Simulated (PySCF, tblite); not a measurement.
# C4H13FSeSi2: geometry, infrared bands and NMR shifts

What infrared bands and NMR shifts should C4H13FSeSi2 (`CC[SiH](CC)[Se][SiH2]F`) show?

Programs: tblite 0.8.0 and PySCF 2.14.0, with density-fitted response routines of our own. Each step states its level of theory. These are calculated values for one molecule in the gas phase, unless marked as measured. Atoms are numbered from 0 throughout.

## 1. The molecule as given

21 atoms, charge 0, multiplicity 1; geometry from: force field or distance geometry start.

Bonds of the start (Å): C0–C1 1.53, C1–Si2 1.84, Si2–C3 1.85, C3–C4 1.51, Si2–Se5 2.27, Se5–Si6 2.26, Si6–F7 1.67, C0–H8 1.12, C0–H9 1.12, C0–H10 1.09, C1–H11 1.13, C1–H12 1.10, Si2–H13 1.49, C3–H14 1.12, C3–H15 1.12, C4–H16 1.11, C4–H17 1.13, C4–H18 1.12, Si6–H19 1.49, Si6–H20 1.47.

## 2. Geometry optimisation with GFN2-xTB

What the job is given:

```
{"job": {"kind": "relax", "xc": "GFN2-xTB", "basis": "xTB"}, "charge": 0, "multiplicity": 1}
C      2.655300    -1.557600    -0.108600
C      1.812900    -0.559900     0.693500
Si     0.246000    -0.165000    -0.191200
C     -0.591000     1.384900     0.390300
C      0.167500     2.646300     0.050300
Se    -1.157200    -1.916200     0.135200
Si    -3.338600    -1.409500    -0.161900
F     -3.671100     0.229200    -0.083900
H      2.108300    -1.840800    -1.040400
H      2.778200    -2.507400     0.464500
H      3.653300    -1.185300    -0.332200
H      1.526200    -1.112900     1.637800
H      2.452600     0.309900     0.897600
H      0.620400     0.016000    -1.617500
H     -1.579600     1.479600    -0.120800
H     -0.810200     1.402100     1.490400
H      1.262200     2.522500     0.152600
H     -0.043700     2.842800    -1.037400
H     -0.217600     3.534800     0.612500
H     -4.077700    -2.120700     0.913400
H     -3.805100    -1.975600    -1.435400
```

Launch:

```bash
OMP_NUM_THREADS=1 python probes_run.py task.json out
```

This one command runs all jobs of the session in turn.

Standard output:

```text
step      E/eV     max force
  0    -725.11264    2.021
  1    -725.36720    1.034
  2    -725.45351    0.531
  3    -725.49405    0.604
  4    -725.53845    0.451
  5    -725.56709    0.406
  6    -725.58991    0.332
  7    -725.60298    0.263
  8    -725.61357    0.171
  9    -725.62034    0.155
 10    -725.62599    0.180
 11    -725.63069    0.187
 12    -725.63497    0.173
 13    -725.63910    0.158
 14    -725.64289    0.218
 15    -725.64631    0.195
 16    -725.64988    0.151
 17    -725.65371    0.140
 18    -725.65753    0.161
 19    -725.66121    0.207
 20    -725.66432    0.169
 21    -725.66648    0.114
 22    -725.66795    0.092
 23    -725.66908    0.094
 24    -725.67017    0.092
 25    -725.67152    0.113
 26    -725.67307    0.106
 27    -725.67457    0.079
 28    -725.67588    0.064
 29    -725.67700    0.059
 30    -725.67790    0.064
 31    -725.67868    0.055
 32    -725.67950    0.053
 33    -725.68045    0.081
 34    -725.68142    0.090
 35    -725.68216    0.068
 36    -725.68268    0.046
 37    -725.68318    0.070
 38    -725.68388    0.081
 39    -725.68477    0.076
 40    -725.68559    0.062
 41    -725.68621    0.060
 42    -725.68680    0.055
 43    -725.68759    0.078
 44    -725.68864    0.091
 45    -725.68966    0.073
 46    -725.69037    0.056
 47    -725.69094    0.059
 48    -725.69163    0.065
 49    -725.69259    0.088
 50    -725.69389    0.114
 51    -725.69556    0.121
 52    -725.69776    0.109
 53    -725.70034    0.122
 54    -725.70224    0.153
 55    -725.70383    0.167
 56    -725.70608    0.112
 57    -725.70825    0.082
 58    -725.71179    0.123
 59    -725.71432    0.177
 60    -725.71768    0.159
 61    -725.72170    0.161
 62    -725.72642    0.179
 63    -725.72437    0.450
 64    -725.73273    0.162
 65    -725.73549    0.127
 66    -725.74377    0.275
 67    -725.74877    0.256
 68    -725.76506    0.237
 69    -725.77684    0.228
 70    -725.77603    0.485
 71    -725.79172    0.247
 72    -725.80218    0.189
 73    -725.82237    0.183
 74    -725.82755    0.163
 75    -725.83319    0.118
 76    -725.83522    0.133
 77    -725.83725    0.099
 78    -725.83886    0.082
 79    -725.84040    0.075
 80    -725.84171    0.110
 81    -725.84360    0.125
 82    -725.84567    0.095
 83    -725.84686    0.072
 84    -725.84750    0.068
 85    -725.84800    0.060
 86    -725.84856    0.050
 87    -725.84912    0.052
 88    -725.84951    0.040
 89    -725.84978    0.044
 90    -725.85011    0.044
 91    -725.85057    0.051
 92    -725.85109    0.057
 93    -725.85150    0.041
 94    -725.85181    0.040
 95    -725.85213    0.050
 96    -725.85252    0.049
 97    -725.85302    0.051
 98    -725.85344    0.046
 99    -725.85385    0.050
100    -725.85437    0.049
101    -725.85501    0.057
102    -725.85556    0.048
103    -725.85590    0.033
104    -725.85609    0.042
105    -725.85628    0.037
106    -725.85660    0.032
107    -725.85680    0.037
108    -725.85698    0.029
109    -725.85707    0.021
110    -725.85714    0.016
111    -725.85720    0.015
112    -725.85727    0.019
113    -725.85734    0.018
114    -725.85742    0.023
115    -725.85752    0.026
116    -725.85766    0.026
117    -725.85786    0.026
118    -725.85807    0.025
119    -725.85826    0.028
120    -725.85843    0.029
121    -725.85862    0.035
122    -725.85889    0.045
123    -725.85925    0.044
124    -725.85970    0.041
125    -725.86017    0.042
126    -725.86042    0.073
127    -725.86080    0.048
128    -725.86098    0.032
129    -725.86115    0.016
130    -725.86123    0.018
131    -725.86131    0.019
132    -725.86138    0.019
133    -725.86146    0.019
134    -725.86154    0.017
135    -725.86160    0.016
136    -725.86163    0.014
137    -725.86166    0.013
138    -725.86170    0.019
139    -725.86175    0.019
140    -725.86182    0.018
141    -725.86191    0.024
142    -725.86201    0.027
143    -725.86210    0.023
144    -725.86218    0.016
145    -725.86227    0.020
146    -725.86234    0.020
147    -725.86240    0.021
148    -725.86245    0.019
149    -725.86251    0.017
150    -725.86258    0.015
151    -725.86265    0.018
152    -725.86271    0.015
153    -725.86275    0.012
154    -725.86278    0.011
155    -725.86281    0.010
156    -725.86282    0.009
```

Step by step: (not every step is listed)

| step | energy from step 0 (eV) | largest force (eV/Å) |
| --- | --- | --- |
| 0 | 0.0000 | 2.0212 |
| 1 | -0.2546 | 1.0339 |
| 2 | -0.3409 | 0.5310 |
| 3 | -0.3814 | 0.6041 |
| 4 | -0.4258 | 0.4511 |
| 5 | -0.4544 | 0.4059 |
| 6 | -0.4773 | 0.3316 |
| 7 | -0.4903 | 0.2634 |
| 8 | -0.5009 | 0.1706 |
| 22 | -0.5553 | 0.0918 |
| 36 | -0.5700 | 0.0464 |
| 50 | -0.5812 | 0.1138 |
| 64 | -0.6201 | 0.1620 |
| 78 | -0.7262 | 0.0816 |
| 92 | -0.7384 | 0.0566 |
| 106 | -0.7440 | 0.0323 |
| 120 | -0.7458 | 0.0295 |
| 134 | -0.7489 | 0.0175 |
| 148 | -0.7498 | 0.0192 |
| 151 | -0.7500 | 0.0177 |
| 152 | -0.7501 | 0.0150 |
| 153 | -0.7501 | 0.0115 |
| 154 | -0.7501 | 0.0108 |
| 155 | -0.7502 | 0.0105 |
| 156 | -0.7502 | 0.0092 |

Distances of close pairs at the start and the end, largest changes first:

| bond | before (Å) | after (Å) | change (Å) |
| --- | --- | --- | --- |
| Si2–Se5 | 2.268 | 2.338 | +0.070 |
| Si6–F7 | 1.674 | 1.610 | -0.064 |
| C1–Si2 | 1.842 | 1.906 | +0.063 |
| Si2–C3 | 1.855 | 1.904 | +0.049 |
| C1–H11 | 1.131 | 1.092 | -0.040 |
| Si6–H19 | 1.486 | 1.447 | -0.039 |
| C4–H17 | 1.125 | 1.087 | -0.038 |
| C4–H18 | 1.120 | 1.088 | -0.031 |

The end geometry stands in the next job.

## 3. Harmonic vibrations with GFN2-xTB

What the job is given:

```
{"job": {"kind": "ir", "xc": "GFN2-xTB", "basis": "xTB"}, "charge": 0, "multiplicity": 1}
C      2.409209    -1.775648    -0.070281
C      1.870166    -0.446527     0.442962
Si     0.085749    -0.090028    -0.123007
C     -0.605060     1.514516     0.633078
C      0.221461     2.744419     0.278978
Se    -1.193407    -1.888466     0.648305
Si    -3.135518    -1.587578    -0.454601
F     -3.411718    -0.009635    -0.616475
H      1.767591    -2.592224     0.256398
H      3.412857    -1.957740     0.308821
H      2.446597    -1.783488    -1.157019
H      1.908328    -0.447681     1.533994
H      2.517219     0.362342     0.102537
H     -0.031983    -0.106713    -1.589112
H     -1.629621     1.660334     0.290034
H     -0.653960     1.413420     1.719380
H      1.238389     2.647616     0.651573
H      0.265454     2.878817    -0.798876
H     -0.216574     3.639814     0.715870
H     -4.217531    -2.096244     0.360190
H     -3.056569    -2.062364    -1.823814
```

Standard output:

```text
mode    cm-1     km/mol
  1       5.0      2.98
  2      27.1      3.26
  3      45.9      0.21
  4      55.4      0.04
  5      75.3      1.14
  6     100.3      2.76
  7     108.1      0.40
  8     151.8      6.23
  9     174.4      5.09
 10     225.8      7.73
 11     230.1      0.46
 12     257.6      0.56
 13     293.4      4.81
 14     361.2     79.16
 15     386.9     39.09
 16     481.8     88.65
 17     569.7     19.60
 18     599.5     56.63
 19     615.1    176.13
 20     666.5    137.10
 21     703.7    265.36
 22     717.9     19.47
 23     734.9    287.38
 24     742.4    194.16
 25     756.7    137.59
 26     810.7    228.77
 27     976.6     15.81
 28     982.0     21.23
 29    1018.4      6.73
 30    1021.8     19.48
 31    1075.8      8.50
 32    1079.5     25.18
 33    1233.1      1.86
 34    1236.8      3.30
 35    1280.4      5.15
 36    1286.9     10.08
 37    1416.4      2.35
 38    1418.1      0.36
 39    1462.7      2.20
 40    1467.2      1.80
 41    1501.5      2.37
 42    1505.8      4.64
 43    1509.2      1.64
 44    1511.1      4.44
 45    2181.8    247.67
 46    2347.8    245.18
 47    2389.8    195.15
 48    2965.1     10.88
 49    2969.5     43.05
 50    2983.0     19.79
 51    2994.2     23.00
 52    3020.7     50.49
 53    3022.7     39.04
 54    3025.6     28.86
 55    3034.9     39.41
 56    3036.0     30.70
 57    3041.1     25.17
```

Which atoms move in the most intense modes:

| cm⁻¹ | km/mol | atoms |
| --- | --- | --- |
| 615 | 176.1 | H13 84 % |
| 704 | 265.4 | H20 50 %, H19 35 % |
| 735 | 287.4 | H20 27 %, H19 26 %, H12 11 %, H11 10 % |
| 742 | 194.2 | H19 24 %, H20 21 %, H12 12 %, H11 12 % |
| 811 | 228.8 | F7 58 %, Si6 40 % |
| 2182 | 247.7 | H13 97 % |
| 2348 | 245.2 | H20 96 % |
| 2390 | 195.2 | H19 96 % |

## 4. NMR shieldings: PBE0/pcSseg-1

Same as in step 3 but for these lines:

```diff
@@ -1,2 +1,2 @@
-{"job": {"kind": "ir", "xc": "GFN2-xTB", "basis": "xTB"}, "charge": 0, "multiplicity": 1}
+{"job": {"kind": "nmr", "xc": "PBE0", "basis": "pcSseg-1"}, "charge": 0, "multiplicity": 1}
 C      2.409209    -1.775648    -0.070281
```

Level: GIAO PBE0/pcSseg-1 NMR shielding, non-relativistic, gas phase.

Standard output:

```text
coarse grid: 78312 points
cycle   1  E = -3239.5314944271  dE = -5.609e-01  |g| = 9.249e-01  |ddm| = 4.112e+00
cycle   2  E = -3239.4657496599  dE =  6.574e-02  |g| = 1.003e+00  |ddm| = 1.234e+00
cycle   3  E = -3239.6281665034  dE = -1.624e-01  |g| = 2.109e-01  |ddm| = 8.228e-01
cycle   4  E = -3239.6343548088  dE = -6.188e-03  |g| = 4.686e-02  |ddm| = 1.645e-01
cycle   5  E = -3239.6347741767  dE = -4.194e-04  |g| = 1.391e-02  |ddm| = 4.812e-02
cycle   6  E = -3239.6348147486  dE = -4.057e-05  |g| = 1.620e-03  |ddm| = 1.242e-02
cycle   7  E = -3239.6348150900  dE = -3.414e-07  |g| = 7.619e-04  |ddm| = 2.246e-03
final grid: 163200 points
cycle   8  E = -3239.6347543242  dE =  2.485e-08  |g| = 9.608e-04  |ddm| = 2.570e-03
cycle   9  E = -3239.6347541584  dE =  1.659e-07  |g| = 1.226e-03  |ddm| = 2.296e-03
cycle  10  E = -3239.6347545811  dE = -4.227e-07  |g| = 5.658e-05  |ddm| = 1.311e-03
cycle  11  E = -3239.6347545819  dE = -8.085e-10  |g| = 8.174e-06  |ddm| = 6.094e-05
converged SCF energy = -3239.6347545819

GIAO shielding tensors (ppm)
atom      isotropic    diamagn.    paramagn.     s11        s22        s33       span
  0 C      176.144     245.858     -69.715    170.021    171.675    186.736     16.715
  1 C      177.762     256.149     -78.387    173.154    176.494    183.638     10.485
  2 Si     335.932     883.144    -547.211    275.084    344.282    388.431    113.347
  3 C      169.061     256.353     -87.291    158.086    163.487    185.611     27.525
  4 C      176.759     247.624     -70.865    170.228    171.614    188.435     18.207
  5 Se    2222.808    3008.265    -785.457   1952.333   2298.957   2417.134    464.802
  6 Si     331.730     878.682    -546.952    266.618    341.131    387.441    120.823
  7 F      373.329     473.678    -100.350    332.507    358.841    428.639     96.132
  8 H       30.289      30.330      -0.041     23.707     32.422     34.736     11.029
  9 H       30.314      27.503       2.811     24.831     27.339     38.770     13.939
 10 H       30.775      29.789       0.986     26.360     28.526     37.439     11.079
 11 H       30.912      33.559      -2.647     26.768     29.517     36.451      9.683
 12 H       30.519      33.236      -2.718     24.364     30.108     37.084     12.720
 13 H       26.499      32.688      -6.189     23.357     25.016     31.124      7.767
 14 H       30.222      33.727      -3.506     23.493     31.154     36.018     12.525
 15 H       30.694      33.893      -3.199     25.926     31.318     34.838      8.912
 16 H       30.838      31.139      -0.302     25.254     30.709     36.550     11.296
 17 H       30.810      30.759       0.051     26.211     29.085     37.136     10.925
 18 H       30.306      28.209       2.097     24.790     27.506     38.622     13.832
 19 H       25.878      27.380      -1.501     21.317     23.482     32.836     11.518
 20 H       25.706      28.455      -2.749     21.100     23.807     32.211     11.111
```

Run time: 97 s. Hardware: 1 thread of Arm Neoverse N1, shared host; peak memory 1.2 GiB.

Shifts follow as δ = σ(reference) − σ, with reference shieldings (ppm) from runs at the same level and on the same kind of geometry: 1H TMS 31.72, 13C TMS 186.9, 29Si TMS 349.2, 19F CFCl3 170.9, 77Se Me2Se 1758. The references are single molecules in the gas phase, so shifts against H2O, NH3, PH3, H3PO4 or CFCl3 are not on the usual liquid scales and can be off by tens of ppm. Atoms listed in one row are averaged.

| atoms | environment | σ (ppm) | δ (ppm) |
| --- | --- | --- | --- |
| C1, C3 | sp3 CH2 bonded to Si | 173.4 | 13.5 |
| C0, C4 | methyl carbon | 176.5 | 10.5 |
| H19, H20 | hydrogen on a silicon bonded to F, Se | 25.79 | 5.92 |
| H13 | hydrogen on a silicon bonded to 2 C, Se | 26.50 | 5.22 |
| H8, H9, H10, H16, H17, H18 | hydrogen on a methyl carbon | 30.56 | 1.16 |
| H11, H14 | hydrogen on an sp3 CH2 bonded to Si | 30.57 | 1.15 |
| H12, H15 | hydrogen on an sp3 CH2 bonded to Si | 30.61 | 1.11 |
| Si6 | silicon bonded to F, Se, 2 H | 331.7 | 17.4 |
| Si2 | silicon bonded to 2 C, Se, H | 335.9 | 13.2 |
| Se5 | selenium bonded to 2 Si | 2223 | -464 |
| F7 | fluorine bonded to Si | 373.3 | -202.4 |

Charges from the same density, by scheme (e):

| atoms | Mulliken | IAO | Hirshfeld | ESP fit |
| --- | --- | --- | --- | --- |
| C0, C4 | -0.29 | -0.41 | -0.12 | -0.23 |
| C1, C3 | -0.57 | -0.53 | -0.16 | 0.12 |
| Si2 | 0.81 | 0.79 | 0.34 | 0.12 |
| Se5 | -0.68 | -0.39 | -0.15 | -0.34 |
| Si6 | 0.94 | 0.96 | 0.38 | 0.48 |
| F7 | -0.43 | -0.54 | -0.20 | -0.26 |

Mayer bond orders: C0–C1 1.05, C1–Si2 0.93, Si2–C3 0.93, C3–C4 1.05, Si2–Se5 0.84, Se5–Si6 0.99, Si6–F7 0.88.

## 5. Results

| quantity | value |
| --- | --- |
| strongest single infrared mode (GFN2-xTB) | 735 cm⁻¹, 287 km/mol |
| zero-point energy (GFN2-xTB) | 99.9 kcal/mol |
| 13C shifts against TMS (PBE0/pcSseg-1, means over atoms taken as alike) | 13.5, 10.5 ppm |
| 1H shifts against TMS (PBE0/pcSseg-1, means over atoms taken as alike) | 5.92, 5.22, 1.16, 1.15, 1.11 ppm |
| 29Si shifts against TMS (PBE0/pcSseg-1) | 17.4, 13.2 ppm |
| 77Se shifts against Me2Se (PBE0/pcSseg-1) | -464 ppm |
| 19F shifts against CFCl3 (PBE0/pcSseg-1) | -202.4 ppm |

In words: Over 156 steps the energy fell by 0.750 eV; of the close pairs, Si2–Se5 changed most, 2.268 to 2.338 Å. All 57 modes are real, so the xTB geometry is a minimum. The strongest single mode, at 735 cm⁻¹, is carried by H20, H19, H12, H11. GFN2-xTB is a fitted tight-binding method: band positions and strengths are rough. Its intensities can rank the bands wrongly. At PBE0/pcSseg-1: The widest tensor belongs to Se5: span 465 ppm, with a paramagnetic part of -785 ppm. Spin-orbit coupling is left out, which matters for shieldings and couplings at and beside the heavy atoms.
